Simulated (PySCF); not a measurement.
# C2H9B2P (SMILES B/C=C\[BH2-][PH3+]): levels of theory compared

We compute a comparison of 6 runs (HF/3-21G, B3LYP/6-31G*, PBE/6-311+G**, MP2/6-31G**, CCSD(T)/6-31G*) of C2H9B2P. 

The calculation is run with PySCF 2.14.0.

**1. The structure to begin with**

C2H9B2P has 14 atoms, charge 0, and is taken as a singlet. As SMILES, `B/C=C\[BH2-][PH3+]`. The shape is that of a GFN2-xTB optimisation. This is one conformer, not always the lowest.

Bond lengths: B1–C2 1.520 Å, C2–C3 1.352 Å, C3–B4 1.587 Å, B4–P5 1.927 Å, B1–H6 1.172 Å, B1–H7 1.181 Å, C2–H8 1.091 Å, C3–H9 1.091 Å, B4–H10 1.200 Å, B4–H11 1.200 Å, P5–H12 1.382 Å, P5–H13 1.382 Å, P5–H14 1.389 Å. Some angles: B1–C2–C3 127.4°, C2–C3–B4 134.3°, C3–B4–P5 119.6°, B1–C2–H8 117.0°, C3–C2–H8 115.5°, C2–B1–H6 120.7°, C2–B1–H7 121.2°, C2–C3–H9 115.4°, B4–C3–H9 110.3°, C3–B4–H10 111.1°.

**2. Energy and gradient at HF/3-21G (run 1)**

The input, run.py:

```python
# B/C=C\[BH2-][PH3+]
import pyscf.grad
from pyscf import gto

system = gto.M(
    atom=[
    ('B', (-1.527910, -0.991240, 0.922480)),
    ('C', (-0.163020, -1.635200, 0.738590)),
    ('C', (0.928020, -1.095360, 0.150070)),
    ('B', (1.238440, 0.299170, -0.541260)),
    ('P', (-0.140020, 1.642630, -0.636680)),
    ('H', (-2.402160, -1.578080, 1.438250)),
    ('H', (-1.739430, 0.111240, 0.555040)),
    ('H', (-0.039320, -2.651030, 1.116950)),
    ('H', (1.811800, -1.734460, 0.125330)),
    ('H', (2.113990, 0.882330, 0.035580)),
    ('H', (1.525340, 0.151100, -1.696840)),
    ('H', (-1.298510, 1.526970, -1.382140)),
    ('H', (-0.663390, 2.304690, 0.458270)),
    ('H', (0.356170, 2.767230, -1.283650)),
],
    basis='3-21g',
    spin=0,
    max_memory=1860,
    verbose=3,
)

mf = system.RHF()
mf.conv_tol = 1e-10
mf.kernel()
if not mf.converged:
    mf = mf.newton().run(mf.mo_coeff, mf.mo_occ)

e_tot = mf.e_tot
print('Final energy', e_tot)
grad = mf.Gradients().kernel()
dip = mf.dip_moment()
pop, q = mf.mulliken_pop()
```

Launch:

```bash
$ OMP_NUM_THREADS=1 python run.py
```

The log of the run:

```text
converged SCF energy = -468.519415166566
Final energy -468.5194151665663
[... 8 lines left out ...]
Dipole moment(X, Y, Z, Debye): -1.16148,  3.17173, -0.92895
[... 82 lines left out ...]
charge of   13H =      0.00306
```

It took 4.5 s on 1 thread of Intel Xeon at 2.70GHz, shared host; peak memory 0.14 GiB.

**3. Energy and forces at B3LYP/6-31G(d) (spherical functions) (run 2)**

The input, mol.xyz:

```xyz
14
C2H9B2P
B     -1.527910    -0.991240     0.922480
C     -0.163020    -1.635200     0.738590
C      0.928020    -1.095360     0.150070
B      1.238440     0.299170    -0.541260
P     -0.140020     1.642630    -0.636680
H     -2.402160    -1.578080     1.438250
H     -1.739430     0.111240     0.555040
H     -0.039320    -2.651030     1.116950
H      1.811800    -1.734460     0.125330
H      2.113990     0.882330     0.035580
H      1.525340     0.151100    -1.696840
H     -1.298510     1.526970    -1.382140
H     -0.663390     2.304690     0.458270
H      0.356170     2.767230    -1.283650
```

The input, job.py:

```python
from pyscf import gto, dft

molecule = gto.M(
    atom='mol.xyz',
    verbose=4,
    basis='6-31g*',
    spin=0,
    max_memory=1860,
)

mf = dft.RKS(molecule)
mf.xc = 'b3lyp'
mf.grids.level = 5
mf.conv_tol = 1e-10
mf.kernel()
if not mf.converged:
    mf = mf.newton().run(mf.mo_coeff, mf.mo_occ)

etot = mf.e_tot
print('E = %.10f Eh' % etot)
grad = mf.nuc_grad_method().kernel()
dip = mf.dip_moment()
pop, q = mf.mulliken_pop()
```

Launch:

```bash
$ OMP_NUM_THREADS=1 python job.py
```

The log of the run:

```text
PySCF version 2.14.0

[... 82 lines left out ...]
converged SCF energy = -472.618434067508
[... 13 lines left out ...]
Dipole moment(X, Y, Z, Debye): -0.83110,  2.80027, -0.88188
[... 107 lines left out ...]
charge of   13H =      0.04762
```

It took 78 s on 1 thread of Intel Xeon at 2.70GHz, shared host; peak memory 0.94 GiB.

Runs 3 to 5 aren't shown in full; the table further down has their settings and results.

**4. The energy at CCSD(T)/6-31G(d) (spherical functions) (run 6)**

The input, input.py:

```python
from pyscf import gto, cc

mol = gto.Mole()
mol.atom = '''
B     -2.887331    -1.873172     1.743235
C     -0.308063    -3.090080     1.395733
C      1.753704    -2.069930     0.283591
B      2.340312     0.565349    -1.022833
P     -0.264599     3.104121    -1.203151
H     -4.539425    -2.982139     2.717899
H     -3.287046     0.210213     1.048874
H     -0.074304    -5.009721     2.110730
H      3.423806    -3.277654     0.236839
H      3.994862     1.667362     0.067236
H      2.882475     0.285538    -3.206563
H     -2.453828     2.885555    -2.611866
H     -1.253625     4.355233     0.866005
H      0.673064     5.229307    -2.425747
'''
mol.charge = 0
mol.unit = 'bohr'
mol.verbose = 4
mol.max_memory = 1860
mol.spin = 0
mol.basis = '6-31g*'
mol.build()

hf = mol.RHF()
hf.conv_tol = 1e-10
hf.kernel()
if not hf.converged:
    hf = hf.newton().run(hf.mo_coeff, hf.mo_occ)

mycc = cc.CCSD(hf, frozen=9)
mycc.kernel()
e_t = mycc.ccsd_t()
e_final = mycc.e_tot + e_t
print(f'total energy: {e_final:.8f} hartree')
hf.analyze()
```

Launch:

```bash
$ OMP_NUM_THREADS=1 python input.py
```

The log of the run:

```text
PySCF version 2.14.0

[... 101 lines left out ...]
Nuclear Repulsion Energy =             193.095519678318027
[... 13 lines left out ...]
MO #8   energy= -5.43872887347431  occ= 2
[... 11 lines left out ...]
MO #20  energy= -0.464852832386181 occ= 2
[... 11 lines left out ...]
MO #32  energy= 0.339448307052499  occ= 0
[... 11 lines left out ...]
MO #44  energy= 0.664333520653121  occ= 0
[... 11 lines left out ...]
MO #56  energy= 1.00580723656204   occ= 0
[... 11 lines left out ...]
MO #68  energy= 1.38430589456068   occ= 0
[... 11 lines left out ...]
MO #80  energy= 2.06349206421123   occ= 0
[... 11 lines left out ...]
MO #92  energy= 3.32926634563137   occ= 0
[... 109 lines left out ...]
Dipole moment(X, Y, Z, Debye): -1.26115,  3.07893, -0.85490
```

It took 45 s on 1 thread of Intel Xeon at 2.70GHz, shared host; peak memory 0.52 GiB.

**5. Overview of the runs**

```csv
run,level,integration grid,Cartesian functions,energy (Eh),dipole moment (D) of the reference,HOMO energy (eV),LUMO energy (eV),wall time
1,HF/3-21G,–,no,-468.519415,3.50,-9.42,2.34,4.5 s
2,B3LYP/6-31G* (spherical functions),5,no,-472.618434,3.05,-6.85,-1.45,78 s
3,B3LYP/6-31G* (Cartesian functions),5,yes,-472.623468,3.06,-6.85,-1.45,68 s
4,PBE/6-311+G**,5,no,-472.281397,3.14,-6.39,-2.63,3.1 min
5,MP2/6-31G** (spherical functions),–,no,-471.576403,3.46,-9.31,2.49,70 s
6,CCSD(T)/6-31G* (spherical functions),–,no,-471.589669,3.44,-9.32,2.49,45 s
```

**6. Results**

| quantity | value |
| --- | --- |
| run 6: total energy | -471.58967 Eh |
| run 6: dipole moment (Hartree–Fock density) | 3.44 D |
| run 6: HOMO energy (Hartree–Fock orbitals) | -9.32 eV |
| run 6: LUMO energy (Hartree–Fock orbitals) | 2.49 eV |
| run 6: HOMO–LUMO gap (Hartree–Fock orbitals) | 11.81 eV |
| run 6: correlation energy (9 core orbitals frozen) | -604.1 mEh |
| run 6: (T) correction | -20.85 mEh |
| run 6: T1 diagnostic | 0.013 |

Over runs 1, 2, 3, 4 the dipole moment (its size) runs from 3.05 D (B3LYP/6-31G*) to 3.50 D (HF/3-21G). The two ends differ in method and basis. Over runs 1, 2, 3, 4 the HOMO–LUMO gap runs from 3.75 eV (PBE/6-311+G**) to 11.77 eV (HF/3-21G). Totals of different functionals can't be ranked against each other. All runs together took 7.5 min, the longest 3.1 min.
